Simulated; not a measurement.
# CoO, 4 atoms: a single-point run on CPU cores

The task is the ground state of CoO in a cell of 4 atoms at the typed geometry. How long does it take, and what comes out?

Method: run time, single point, PBE+U, NC, in the program early development.

### Step 1. The system as given

Symmetry: Fm-3m, No. 225, cubic system. Conventional cell: a = 4.260 Å, b = 4.260 Å, c = 4.260 Å, α = 90.00°, β = 90.00°, γ = 90.00°. Around Co (site symmetry m-3m) lie 6 O at 2.13 Å. O (site symmetry m-3m) has 6 Co at 2.13 Å as nearest neighbours.

Structure file:

```
Co O
1.0
     4.26000    2.13000    2.13000
     2.13000    4.26000    2.13000
     2.13000    2.13000    4.26000
Co O
2 2
Direct
  0.00000 0.00000 0.00000
  0.50000 0.50000 0.50000
  0.25000 0.25000 0.25000
  0.75000 0.75000 0.75000
```

### Step 2. The run

Contents of input.yaml:

```yaml
crystal:
  lattice:
    - [4.26, 2.13, 2.13]
    - [2.13, 4.26, 2.13]
    - [2.13, 2.13, 4.26]
  atoms:
    - { symbol: Co, position: [0, 0, 0], spin: 3.0 }
    - { symbol: Co, position: [0.5, 0.5, 0.5], spin: -3.0 }
    - { symbol: O, position: [0.25, 0.25, 0.25] }
    - { symbol: O, position: [0.75, 0.75, 0.75] }
kpoints:
  mp_grid: { grid: [3, 3, 3], shift: [0, 0, 0] }
hamiltonian:
  xc: pbe
  pseudopotentials: { kind: nc }
  hubbard: [{ species: Co, l: d, shell: 3, u_eff: 4.0 }]
scf:
  occupations: { method: fermi_dirac }
  algorithm: direct_min
magnetization:
  spin_polarized: true
```

Launch:

```console
dft run input --backend cpu --max-ram 8GiB --threads 2 --events-out ev
```

Output is read from the event file ev (JSON lines; wall_s counts from the launch). This is an excerpt: events on set-up of hardware, phases and memory, routine notices, empty fields, the tables of k points, levels and occupations and some bookkeeping fields are left out, and numbers are rounded. The stream was stored slimmed: long arrays are kept only as their count, sum of squares and largest size, and of events that repeat many times not all were kept.

ev:

```text
{"event":"step_started","wall_s":0.315,"data":{"kind":"scf"}}
{"event":"scf_started","wall_s":0.367,"data":{"index":0,"role":"production"}}
{"event":"scf_iter","wall_s":0.718,"data":{"iter":1,"output_side_evaluated":false,"harris_foulkes_ev":-9253.452192,"e_count_term_ev":0.0,"delta":0.23441,"dr2_ev":44.869659,"dr2_mag_ev":7.073034,"dr2_mag_gated":true,"dr2_onsite_ev":2.280762,"dr2_onsite_gated":true,"dr2_pauli_tau_gated":false,"ethr_ev":0.09751,"mixer_reset":false,"mag_mub":0.0,"minority_exchange_residual_ev":0.0,"beta_mag":0.3,"m_abs_mub":3.2006}}
{"event":"scf_iter","wall_s":0.957,"data":{"iter":2,"output_side_evaluated":false,"harris_foulkes_ev":-9249.573972,"e_count_term_ev":0.0,"abs_delta_harris_foulkes_plus_count_term_ev":3.87822,"delta":0.09235,"dr2_ev":1.15696,"dr2_mag_ev":2.101411,"dr2_mag_gated":true,"dr2_onsite_ev":0.737666,"dr2_onsite_gated":true,"dr2_pauli_tau_gated":false,"band_drift_ev":3.742776,"ethr_ev":0.002442,"mixer_reset":false,"mag_mub":0.0,"minority_exchange_residual_ev":0.0,"beta_mag":1.0,"m_abs_mub":5.20067}}
{"event":"scf_iter","wall_s":1.091,"data":{"iter":3,"output_side_evaluated":false,"harris_foulkes_ev":-9250.336823,"e_count_term_ev":0.0,"abs_delta_harris_foulkes_plus_count_term_ev":0.762852,"delta":0.04108,"dr2_ev":0.651074,"dr2_mag_ev":0.04338,"dr2_mag_gated":true,"dr2_onsite_ev":0.495177,"dr2_onsite_gated":true,"dr2_pauli_tau_gated":false,"band_drift_ev":0.336714,"ethr_ev":0.002442,"mixer_reset":false,"mag_mub":0.0,"minority_exchange_residual_ev":0.0,"beta_mag":1.0,"m_abs_mub":5.349058,"period2_ratio":0.985697}}
{"event":"scf_iter","wall_s":1.241,"data":{"iter":4,"output_side_evaluated":false,"harris_foulkes_ev":-9250.538496,"e_count_term_ev":0.0,"abs_delta_harris_foulkes_plus_count_term_ev":0.201673,"delta":0.0183,"dr2_ev":0.309177,"dr2_mag_ev":0.008028,"dr2_mag_gated":true,"dr2_onsite_ev":0.245392,"dr2_onsite_gated":true,"dr2_pauli_tau_gated":false,"band_drift_ev":0.752154,"ethr_ev":0.001415,"mixer_reset":true,"mag_mub":0.0,"minority_exchange_residual_ev":0.0,"beta_mag":0.3,"m_abs_mub":5.243284}}
{"event":"scf_iter","wall_s":2.940,"data":{"iter":5,"output_side_evaluated":false,"harris_foulkes_ev":-9250.625058,"e_count_term_ev":0.0,"abs_delta_harris_foulkes_plus_count_term_ev":0.08656,"delta":0.01022,"dr2_ev":0.03145,"dr2_mag_ev":0.01136,"dr2_mag_gated":true,"dr2_onsite_ev":0.1655,"dr2_onsite_gated":true,"dr2_pauli_tau_gated":false,"band_drift_ev":0.192915,"ethr_ev":0.0006721,"mixer_reset":true,"mag_mub":0.0,"minority_exchange_residual_ev":0.0,"m_abs_mub":5.323614}}
{"event":"scf_iter","wall_s":3.486,"data":{"iter":6,"output_side_evaluated":false,"harris_foulkes_ev":-9251.079322,"e_count_term_ev":0.0,"abs_delta_harris_foulkes_plus_count_term_ev":0.454263,"delta":0.003497,"dr2_ev":0.002445,"dr2_mag_ev":0.002335,"dr2_mag_gated":true,"dr2_onsite_ev":3.802e-05,"dr2_onsite_gated":true,"dr2_pauli_tau_gated":false,"band_drift_ev":1.219979,"ethr_ev":6.837e-05,"mixer_reset":false,"mag_mub":0.0,"minority_exchange_residual_ev":0.0,"m_abs_mub":5.408683}}
{"event":"scf_iter","wall_s":4.105,"data":{"iter":7,"output_side_evaluated":false,"harris_foulkes_ev":-9251.079424,"e_count_term_ev":0.0,"abs_delta_harris_foulkes_plus_count_term_ev":0.0001022,"delta":0.0007418,"dr2_ev":0.0003064,"dr2_mag_ev":2.487e-05,"dr2_mag_gated":true,"dr2_onsite_ev":4.322e-06,"dr2_onsite_gated":true,"dr2_pauli_tau_gated":false,"band_drift_ev":0.07159,"ethr_ev":5.315e-06,"mixer_reset":false,"mag_mub":0.0,"minority_exchange_residual_ev":0.0,"m_abs_mub":5.417022}}
{"event":"scf_iter","wall_s":4.841,"data":{"iter":8,"output_side_evaluated":false,"harris_foulkes_ev":-9251.079337,"e_count_term_ev":0.0,"abs_delta_harris_foulkes_plus_count_term_ev":8.727e-05,"delta":0.0002546,"dr2_ev":6.212e-05,"dr2_mag_ev":3.901e-06,"dr2_mag_gated":true,"dr2_onsite_ev":3.276e-06,"dr2_onsite_gated":true,"dr2_pauli_tau_gated":false,"band_drift_ev":0.02631,"ethr_ev":6.66e-07,"mixer_reset":false,"mag_mub":0.0,"minority_exchange_residual_ev":0.0,"m_abs_mub":5.416163}}
{"event":"scf_iter","wall_s":6.025,"data":{"iter":9,"output_side_evaluated":false,"harris_foulkes_ev":-9251.079332,"e_count_term_ev":0.0,"abs_delta_harris_foulkes_plus_count_term_ev":4.568e-06,"delta":4.581e-05,"dr2_ev":6.788e-07,"dr2_mag_ev":3.577e-07,"dr2_mag_gated":true,"dr2_onsite_ev":2.669e-07,"dr2_onsite_gated":true,"dr2_pauli_tau_gated":false,"band_drift_ev":0.007524,"ethr_ev":1.35e-07,"mixer_reset":false,"mag_mub":0.0,"minority_exchange_residual_ev":0.0,"m_abs_mub":5.417354}}
{"event":"scf_iter","wall_s":7.135,"data":{"iter":10,"output_side_evaluated":false,"harris_foulkes_ev":-9251.079333,"e_count_term_ev":0.0,"abs_delta_harris_foulkes_plus_count_term_ev":9.279e-07,"delta":1.019e-05,"dr2_ev":3.481e-08,"dr2_mag_ev":1.334e-08,"dr2_mag_gated":true,"dr2_onsite_ev":1.027e-09,"dr2_onsite_gated":true,"dr2_pauli_tau_gated":false,"band_drift_ev":0.001734,"ethr_ev":1.476e-09,"mixer_reset":false,"mag_mub":0.0,"minority_exchange_residual_ev":0.0,"m_abs_mub":5.417266}}
{"event":"scf_iter","wall_s":8.516,"data":{"iter":11,"free_energy_ev":-9251.079333,"output_side_evaluated":true,"harris_foulkes_ev":-9251.079333,"e_count_term_ev":0.0,"abs_delta_harris_foulkes_plus_count_term_ev":1.338e-08,"delta":2.844e-06,"dr2_ev":4.488e-09,"dr2_mag_ev":3.651e-10,"dr2_mag_gated":true,"dr2_onsite_ev":3.477e-12,"dr2_onsite_gated":true,"dr2_pauli_tau_gated":false,"band_drift_ev":0.0003411,"ethr_ev":7.567e-11,"mixer_reset":false,"mag_mub":0.0,"minority_exchange_residual_ev":0.0,"m_abs_mub":5.417234}}
{"event":"scf_iter","wall_s":8.896,"data":{"iter":12,"free_energy_ev":-9251.079333,"output_side_evaluated":true,"harris_foulkes_ev":-9251.079333,"e_count_term_ev":0.0,"abs_delta_harris_foulkes_plus_count_term_ev":4.184e-11,"delta":2.883e-06,"dr2_ev":4.577e-09,"dr2_mag_ev":3.636e-10,"dr2_mag_gated":true,"dr2_onsite_ev":3.478e-12,"dr2_onsite_gated":true,"dr2_pauli_tau_gated":false,"band_drift_ev":4.762e-12,"ethr_ev":9.756e-12,"mixer_reset":false,"mag_mub":0.0,"minority_exchange_residual_ev":0.0,"m_abs_mub":5.417234}}
{"event":"scf_done","wall_s":8.897,"data":{"n_iterations":12,"n_hpsi":15838,"n_hpsi_bands":888,"free_energy_ev":-9251.079333,"lagrangian_ev":-9251.079333,"components":{"e_band":-624.352193,"e_kinetic":4349.562775,"e_local":-7317.047258,"e_nonlocal":-1202.768559,"e_hartree":2487.630819,"e_xc":-1783.160385,"e_vxc":-1406.184014,"e_exx":0.0,"e_hubbard":3.108715,"e_vhub":-23.170744,"e_paw":0.0,"e_vpaw":0.0,"e_vtau":0.0,"e_constraint_dc":0.0,"e_ewald":-5788.203463,"e_disp":0.0,"e_smearing":-0.201978,"e_veff_alias":1.091e-11,"e_penalty":0.0},"n_electrons":46.0,"spin_occupation_sums":[23.0,23.0],"spin_contamination":2.553181,"fermi_energy_ev":13.726362,"magnetization_mub":0.0,"absolute_magnetization_mub":5.417234,"site_moments_mub":[2.527107,-2.527107,0.0,0.0],"missing_band_search":"by_band_table","post_processed":false,"stopped_at_budget":false,"ns_held":false,"mixing_algorithm":"MSR1","hubbard":{"n_bare":[[4.931686,3.533488],[3.533488,4.931686]]},"dielectric_reading":{"verdict":"not_negative","lowest":0.310783,"residual":0.0002423}}}
{"event":"finished","wall_s":8.898,"data":{"n_iterations":12,"converged":true,"free_energy_ev":-9251.079333,"memory":{"peak_rss_gib":0.601379}}}
{"event":"step_finished","wall_s":8.908,"data":{"kind":"scf"}}
```

It took 9 s on 2 threads of Arm Neoverse V2 (Grace), shared host; peak memory 0.9 GiB. 

### Step 3. Read from the stream

Residual in the first SCF:

pass, log10 dr2 and a bar:
```
        1        1.7 ##############################
        2        0.1 #########################
        3       -0.2 ########################
        4       -0.5 ########################
        5       -1.5 #####################
        6       -2.6 #################
        7       -3.5 ###############
        8       -4.2 ############
        9       -6.2 #######
       10       -7.5 ###
       11       -8.3 
       12       -8.3
```

Time by stage:

```csv
stage,seconds,share (%)
start-up,0.37,4
first SCF,8.5,96
all after it,0.011,0
```

### Step 4. What came out

| quantity | value |
| --- | --- |
| time per pass of the first SCF | 0.71 s |
| free energy | -9251.0793 eV (-2312.7698 eV/atom) |
| electrons solved for | 46 |
| SCF passes in all | 12 |
| total and absolute magnetisation | 0.00, 5.42 μB |
| site moments | Co -2.53 to +2.53, O +0.00 μB |
| wall time | 9 s (2 threads of Arm Neoverse V2 (Grace), shared host) |

**Reading.** Of the time up to the last event, 96 % went to the first SCF. The moments cancel; this is the state that this run reached, and no search of other orders stands behind it. With sampling this coarse (it equals a supercell 8 Å thick at its thinnest) the numbers aren't converged for the crystal.
